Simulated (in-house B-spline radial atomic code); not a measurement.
# Fe⁵⁺: density, ELF and screening along the radius

How do the shells of Fe⁵⁺ show in real space, and how much do the settings move them?

Program: in-house B-spline radial atomic code version 1. Level of theory: several methods, spin-polarised, as named in each step; spherical all-electron atom at the radial basis limit. These are calculated values, not measurements, unless marked.

## (1) The system

| Item | Value |
| --- | --- |
| element | iron (Z = 26) |
| charge | +5 |
| electrons | 21 |
| configuration | [Ar] 3d3 |
| nucleus | point (non-relativistic runs) or finite (X2C runs) |

The outer shells:

[Ar] 3d3
```
[Ar] core
3d [↑ ][↑ ][↑ ][  ][  ]
```

Where spins are not typed, each open shell is filled with up spins first.

## (2) LDA (VWN5), non-rel.

Input settings:

```ini
Z = 26
electrons = 21.0
configuration = [Ar] 3d3
hamiltonian = nr
method = lda,vwn
spin_polarised = True
```

Command:

```
$ python run_scf.py task.json out
```

The settings of every run stand in task.json; they run in order.

Main fields of the result record, rounded:

```text
{
  "status": "converged",
  "scf [iteration, energy, orbital gradient]": [
    [1, -1241.21233381, 0.821],
    [2, -1250.53212803, 0.511],
    [3, -1253.95519564, 0.129],
    [4, -1254.25250396, 0.0327],
    [5, -1254.26398664, 0.0192],
    [6, -1254.27028558, 0.00123],
    [7, -1254.27030487, 3.26e-05],
    [8, -1254.27030487, 2.87e-06],
    [9, -1254.27030487, 1.17e-07]
  ],
  "energy [hartree]": {"total": -1254.27030487, "kinetic": 1252.90485307, "nuclear": -2920.85497568, "coulomb": 464.075235702, "xc": -50.3954179659},
  "orbitals [hartree, bohr; first row names the columns]": [
    ["name", "occ", "eps", "<r>", "<r^2>", "<1/r>", "r_max", "density_at_nucleus", "spin_orbit_zeta"],
    ["1s up", 1.0, -257.40496, 0.059249, 0.0047065, 25.471, 0.039025, 5368.6, "-"],
    ["1s down", 1.0, -257.4043, 0.059248, 0.0047063, 25.472, 0.039025, 5368.7, "-"],
    ["2s up", 1.0, -32.853421, 0.27079, 0.08649, 5.4483, 0.22581, 487.35, "-"],
    ["2s down", 1.0, -32.77242, 0.27039, 0.086219, 5.4572, 0.22562, 488.98, "-"],
    ["2p up", 3.0, -28.825677, 0.23719, 0.069079, 5.4075, 0.18112, "-", 0.29525],
    ["2p down", 3.0, -28.763938, 0.23675, 0.068795, 5.4156, 0.18094, "-", 0.29623],
    ["3s up", 1.0, -6.4264358, 0.79193, 0.71945, 1.7871, 0.69827, 76.524, "-"],
    ["3s down", 1.0, -6.2762249, 0.79529, 0.72589, 1.7774, 0.69954, 75.549, "-"],
    ["3p up", 3.0, -5.2249702, 0.81349, 0.77152, 1.6859, 0.69969, "-", 0.041096],
    ["3p down", 3.0, -5.0773148, 0.81845, 0.78153, 1.6744, 0.70157, "-", 0.040424],
    ["3d up", 3.0, -3.2416465, 0.85698, 0.89165, 1.4593, 0.6501, "-", 0.0032387]
  ],
  "sum_r [bohr^k]": {"-1": 112.3406, "1": 11.13546, "2": 9.375181},
  "density_at_nucleus [bohr^-3]": 11865.66,
  "spin_density_at_nucleus [bohr^-3]": -0.717682,
  "mass_velocity [hartree]": -34.47352,
  "darwin [hartree]": 25.80571,
  "radius_at_0.001 [bohr]": 2.314,
  "radius_enclosing_fraction [bohr]": {"0.5": 0.4362, "0.9": 1.09, "0.99": 1.69},
  "slater [hartree]": {
    "F0(3p up,3p up)": 1.1084,
    "F2(3p up,3p up)": 0.55849,
    "F0(3p up,3p down)": 1.1052,
    "F2(3p up,3p down)": 0.55675,
    "F0(3p up,3d up)": 1.0816,
    "F2(3p up,3d up)": 0.52529,
    "G1(3p up,3d up)": 0.63991,
    "G3(3p up,3d up)": 0.39681,
    "F0(3p down,3p down)": 1.1019,
    "F2(3p down,3p down)": 0.55503,
    "F0(3p down,3d up)": 1.0786,
    "F2(3p down,3d up)": 0.52374,
    "F0(3d up,3d up)": 1.0647,
    "F2(3d up,3d up)": 0.51496,
    "F4(3d up,3d up)": 0.32507
  }
}
```

It took 0.36 s on 1 thread, shared host.

radius_at_0.001 is where the density falls to 0.001 electrons per bohr³.

The record's radial tables, every 2nd point:

```csv
r (bohr),4πr²n (1/bohr),ELF,screened charge r·V (e),reduced gradient s,4πr²(n↑−n↓)
0.00635,4.323,0.9996,25.29,0.4105,-0.0002610
0.00903,7.607,0.9994,25.00,0.4293,-0.0004588
0.0128,12.58,0.9990,24.60,0.4570,-0.0007570
0.0183,19.36,0.9978,24.04,0.4994,-0.001164
0.0259,26.30,0.9937,23.32,0.5614,-0.001588
0.0369,30.79,0.9718,22.38,0.6530,-0.001898
0.0525,29.88,0.8270,21.21,0.7568,-0.001779
0.0746,25.51,0.4007,19.79,0.7305,0.0007908
0.106,25.44,0.3098,18.05,0.4117,0.01937
0.151,32.36,0.6585,15.98,0.3071,0.1144
0.214,33.59,0.8278,13.79,0.4947,0.4473
0.305,21.18,0.5653,11.64,0.7963,1.283
0.433,12.47,0.1670,9.582,0.4860,2.587
0.616,15.22,0.6759,7.509,0.2700,3.506
0.875,12.61,0.8152,5.913,0.6221,2.892
1.24,4.547,0.5725,5.187,1.309,1.341
1.77,0.6177,0.08256,5.017,3.311,0.2859
2.52,0.02865,0.001798,5.001,11.21,0.02073
```

## (3) PBE, non-rel.

Input settings:

```ini
Z = 26
electrons = 21.0
configuration = [Ar] 3d3
hamiltonian = nr
method = pbe,pbe
spin_polarised = True
```

From the record:

```text
{
  "status": "converged",
  "iterations": 9,
  "energy [hartree]": {"total": -1256.53098617, "kinetic": 1255.68418611, "nuclear": -2923.81713988, "coulomb": 464.304305894, "xc": -52.7023383007},
  "orbitals [hartree, bohr; first row names the columns]": [
    ["name", "occ", "eps", "<r>"],
    ["1s up", 1.0, -257.96429, 0.059151],
    ["1s down", 1.0, -257.96463, 0.05915],
    ["2s up", 1.0, -32.912779, 0.27017],
    ["2s down", 1.0, -32.836283, 0.26973],
    ["2p up", 3.0, -28.83763, 0.23691],
    ["2p down", 3.0, -28.780553, 0.23643],
    ["3s up", 1.0, -6.4476728, 0.79041],
    ["3s down", 1.0, -6.2901948, 0.79366],
    ["3p up", 3.0, -5.2310749, 0.81292],
    ["3p down", 3.0, -5.0758449, 0.81788],
    ["3d up", 3.0, -3.2335732, 0.85862]
  ],
  "sum_r [bohr^k]": {"-1": 112.4545, "1": 11.13057, "2": 9.366332}
}
```

Run time: 0.12 s. Hardware: 1 thread, shared host.

Fields along the radius, from the same record (one point in 4):

```csv
r (bohr),4πr²n (1/bohr),ELF,screened charge r·V (e),reduced gradient s,4πr²(n↑−n↓)
0.00636,4.353,0.9996,25.29,0.4105,-0.0002688
0.0128,12.62,0.9990,24.60,0.4570,-0.0007771
0.0260,26.44,0.9937,23.31,0.5627,-0.001633
0.0525,29.89,0.8266,21.21,0.7582,-0.001873
0.106,25.42,0.3091,18.05,0.4103,0.01853
0.215,33.56,0.8289,13.75,0.4988,0.4487
0.434,12.38,0.1653,9.569,0.4800,2.571
0.877,12.61,0.8152,5.902,0.6268,2.901
1.77,0.6143,0.08092,5.017,3.296,0.2859
```

## (4) Hartree-Fock, non-rel.

Input settings:

```ini
Z = 26
electrons = 21.0
configuration = [Ar] 3d3
hamiltonian = nr
method = hf
spin_polarised = True
```

From the record:

```text
{
  "status": "converged",
  "iterations": 10,
  "energy [hartree]": {"total": -1255.85498818, "kinetic": 1255.8549886, "nuclear": -2923.9458467, "coulomb": 463.494754602, "exact_exchange": -51.2588846808},
  "orbitals [hartree, bohr; first row names the columns]": [
    ["name", "occ", "eps", "<r>"],
    ["1s up", 1.0, -264.59826, 0.059118],
    ["1s down", 1.0, -264.5981, 0.059117],
    ["2s up", 1.0, -35.298542, 0.26872],
    ["2s down", 1.0, -35.172077, 0.26797],
    ["2p up", 3.0, -30.769031, 0.23645],
    ["2p down", 3.0, -30.645993, 0.23542],
    ["3s up", 1.0, -7.3428367, 0.78858],
    ["3s down", 1.0, -7.0370523, 0.79327],
    ["3p up", 3.0, -5.8929099, 0.81299],
    ["3p down", 3.0, -5.524525, 0.82198],
    ["3d up", 3.0, -3.6916271, 0.85497]
  ],
  "sum_r [bohr^k]": {"-1": 112.4595, "1": 11.12224, "2": 9.329578}
}
```

It took 0.2 s on 1 thread, shared host.

Fields along the radius, from the same record (one point in 4):

```csv
r (bohr),4πr²n (1/bohr),ELF,screened charge r·V (e),reduced gradient s,4πr²(n↑−n↓)
0.00635,4.340,0.9996,25.29,0.4099,-0.0002606
0.0128,12.63,0.9990,24.60,0.4563,-0.0007525
0.0259,26.40,0.9939,23.32,0.5613,-0.001541
0.0524,29.92,0.8296,21.22,0.7590,-0.001456
0.106,25.37,0.3067,18.05,0.4089,0.01956
0.214,33.74,0.8315,13.78,0.4947,0.4308
0.432,12.28,0.1582,9.601,0.4904,2.558
0.874,12.75,0.8167,5.908,0.6187,2.961
1.77,0.5936,0.07828,5.015,3.417,0.2655
```

## (5) LDA (VWN5), X2C

Input settings:

```ini
Z = 26
electrons = 21.0
configuration = [Ar] 3d3
hamiltonian = x2c
method = lda,vwn
spin_polarised = True
nucleus = fermi
rms_radius = 3.7377
mass_number = 56
atomic_mass = 55.934935537
speed_of_light = 137.035999084
```

From the record:

```text
{
  "status": "converged",
  "iterations": 9,
  "energy [hartree]": {"total": -1263.18075546, "kinetic": 1280.18071973, "nuclear": -2959.68910455, "coulomb": 467.2551371, "xc": -50.9275077405},
  "orbitals [hartree, bohr; first row names the columns]": [
    ["name", "occ", "eps", "<r>"],
    ["1s up", 1.0, -259.57841, 0.05825],
    ["1s down", 1.0, -259.57784, 0.058249],
    ["2s up", 1.0, -33.315455, 0.26748],
    ["2s down", 1.0, -33.236635, 0.26708],
    ["2p up", 3.0, -28.899083, 0.23592],
    ["2p down", 3.0, -28.838208, 0.23548],
    ["3s up", 1.0, -6.5038995, 0.78444],
    ["3s down", 1.0, -6.3529274, 0.78761],
    ["3p up", 3.0, -5.2385552, 0.81093],
    ["3p down", 3.0, -5.0907774, 0.81572],
    ["3d up", 3.0, -3.2267626, 0.85959]
  ],
  "sum_r [bohr^k]": {"-1": 114.6133, "1": 11.09604, "2": 9.329782}
}
```

It took 0.2 s on 1 thread, shared host.

Fields along the radius, from the same record (one point in 4):

```csv
r (bohr),4πr²n (1/bohr),ELF,screened charge r·V (e),reduced gradient s,4πr²(n↑−n↓)
0.00636,5.016,0.9996,25.28,0.5074,-0.0003123
0.0129,13.80,0.9990,24.57,0.4990,-0.0008544
0.0260,27.25,0.9932,23.28,0.5821,-0.001687
0.0525,29.83,0.8117,21.18,0.7667,-0.001881
0.106,25.65,0.3164,18.02,0.4014,0.01900
0.215,33.50,0.8290,13.72,0.5054,0.4522
0.434,12.45,0.1689,9.550,0.4689,2.578
0.878,12.47,0.8126,5.895,0.6314,2.878
1.77,0.6142,0.08017,5.017,3.306,0.2912
```

## (6) PBE, X2C

The settings differ from step 5 so:

```diff
@@ -4,3 +4,3 @@
 hamiltonian = x2c
-method = lda,vwn
+method = pbe,pbe
 spin_polarised = True
```

From the record:

```text
{
  "status": "converged",
  "iterations": 9,
  "energy [hartree]": {"total": -1265.52240243, "kinetic": 1283.21010156, "nuclear": -2962.91125011, "coulomb": 467.497278333, "xc": -53.3185322028},
  "orbitals [hartree, bohr; first row names the columns]": [
    ["name", "occ", "eps", "<r>"],
    ["1s up", 1.0, -260.15836, 0.058148],
    ["1s down", 1.0, -260.15875, 0.058147],
    ["2s up", 1.0, -33.378454, 0.26685],
    ["2s down", 1.0, -33.304281, 0.26642],
    ["2p up", 3.0, -28.910752, 0.23564],
    ["2p down", 3.0, -28.854555, 0.23517],
    ["3s up", 1.0, -6.525492, 0.78298],
    ["3s down", 1.0, -6.3671613, 0.78603],
    ["3p up", 3.0, -5.244754, 0.81035],
    ["3p down", 3.0, -5.0893404, 0.81512],
    ["3d up", 3.0, -3.2187441, 0.86122]
  ],
  "sum_r [bohr^k]": {"-1": 114.7412, "1": 11.09108, "2": 9.32097}
}
```

Run time: 0.21 s. Hardware: 1 thread, shared host.

Fields along the radius, from the same record (one point in 4):

```csv
r (bohr),4πr²n (1/bohr),ELF,screened charge r·V (e),reduced gradient s,4πr²(n↑−n↓)
0.00636,5.041,0.9996,25.28,0.5076,-0.0003208
0.0129,13.86,0.9990,24.57,0.4992,-0.0008769
0.0260,27.33,0.9932,23.28,0.5826,-0.001731
0.0526,29.82,0.8094,21.17,0.7686,-0.001988
0.106,25.63,0.3158,18.01,0.3998,0.01808
0.215,33.56,0.8300,13.72,0.5061,0.4465
0.435,12.36,0.1674,9.536,0.4625,2.562
0.879,12.50,0.8128,5.888,0.6347,2.890
1.78,0.5873,0.07491,5.016,3.345,0.2822
```

## (7) The runs side by side

| run | total energy (hartree) | highest level (eV) | radius holding 50 / 90 / 99 % (bohr) | radius at n = 0.001 (bohr) | ELF minima on the full grid (bohr) |
| --- | --- | --- | --- | --- | --- |
| LDA (VWN5), non-rel. | -1254.2703 | -88.210 | 0.436 / 1.09 / 1.69 | 2.31 | 0.089, 0.43 |
| PBE, non-rel. | -1256.5310 | -87.990 | 0.436 / 1.09 / 1.69 | 2.32 | 0.089, 0.43 |
| Hartree-Fock, non-rel. | -1255.8550 | -100.45 | 0.437 / 1.09 / 1.68 | 2.29 | 0.089, 0.43 |
| LDA (VWN5), X2C | -1263.1808 | -87.805 | 0.434 / 1.09 / 1.69 | 2.31 | 0.089, 0.43 |
| PBE, X2C | -1265.5224 | -87.586 | 0.435 / 1.09 / 1.69 | 2.32 | 0.089, 0.43 |

**Reading.** In the first run ELF has 2 minima on the grid, which mark the borders between shells. On the record's full grid the screened charge (r times the electrostatic potential) falls from 25.9 near the nucleus to 5.00 at 3.0 bohr; far out it tends to the net charge, 5. The grid is coarse (about 19 % a step), so the places of minima are rough. For X2C runs ELF uses the non-relativistic kinetic energy density, and the fields carry no picture-change correction.

Members of this set that are not shown: 4 used exact exchange with fractional occupations of an open shell, which is unsound here.
